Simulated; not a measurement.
# CoH: the cost of one run

Computed with an electronic-structure code (DFT PBEsol, scalar-relativistic, plane waves, PAW, unless a step's input says otherwise).

1 further run of the same task is left out (set aside as unsound or not needed).

## Step 1: The system as given

It takes space group Fm-3m (No. 225, cubic). Conventional cell: a = 3.670 Å, b = 3.670 Å, c = 3.670 Å, α = 90.00°, β = 90.00°, γ = 90.00°. Around Ni (site symmetry m-3m) lie 6 H at 1.83 Å. Around H (site symmetry m-3m) lie 6 Ni at 1.83 Å.

Coordinates:

```
Ni H
1.0
     0.00000    1.83496    1.83496
     1.83496    0.00000    1.83496
     1.83496    1.83496    0.00000
Ni H
1 1
Direct
  0.00000 0.00000 0.00000
  0.50000 0.50000 0.50000
```

It goes back to an entry of the Materials Project, which need not be the stable form.

This cell was relaxed beforehand with the same method: volume 6.18 Å³/atom, gap on the mesh none (metal).

## Step 2: Swap Ni → Co

The start of CoH: fractional positions of relaxed NiH, cell scaled by 1.008, a guess from tabulated radii. Atoms that may carry a moment start with parallel spins.

## Step 3: Probe: one point at the start (CoH)

The input, input.yaml:

```yaml
crystal:
  lattice:
    - [0.0, 1.8492630002, 1.8492630002]
    - [1.8492630002, 0.0, 1.8492630002]
    - [1.8492630002, 1.8492630002, 0.0]
  atoms:
    - { symbol: Co, position: [0.0, 0.0, 0.0], spin: 3.0 }
    - { symbol: H, position: [0.5, 0.5, 0.5] }
basis:
  ecutwfc: 420
kpoints:
  mp_grid: { grid: [8, 8, 8] }
hamiltonian:
  xc: pbesol
scf:
  occupations: { method: gaussian, width: 0.1 }
  lower_state_search: "off"
output:
  forces: true
  stress: true
  eigenvalues: true
  populations: true
magnetization:
  spin_polarized: true
```

**Question.** How long does this run take on 1 thread of an x86-64 CPU, shared host, and how much memory does it need?

About 1.2 s, with a peak of 0.32 GiB.
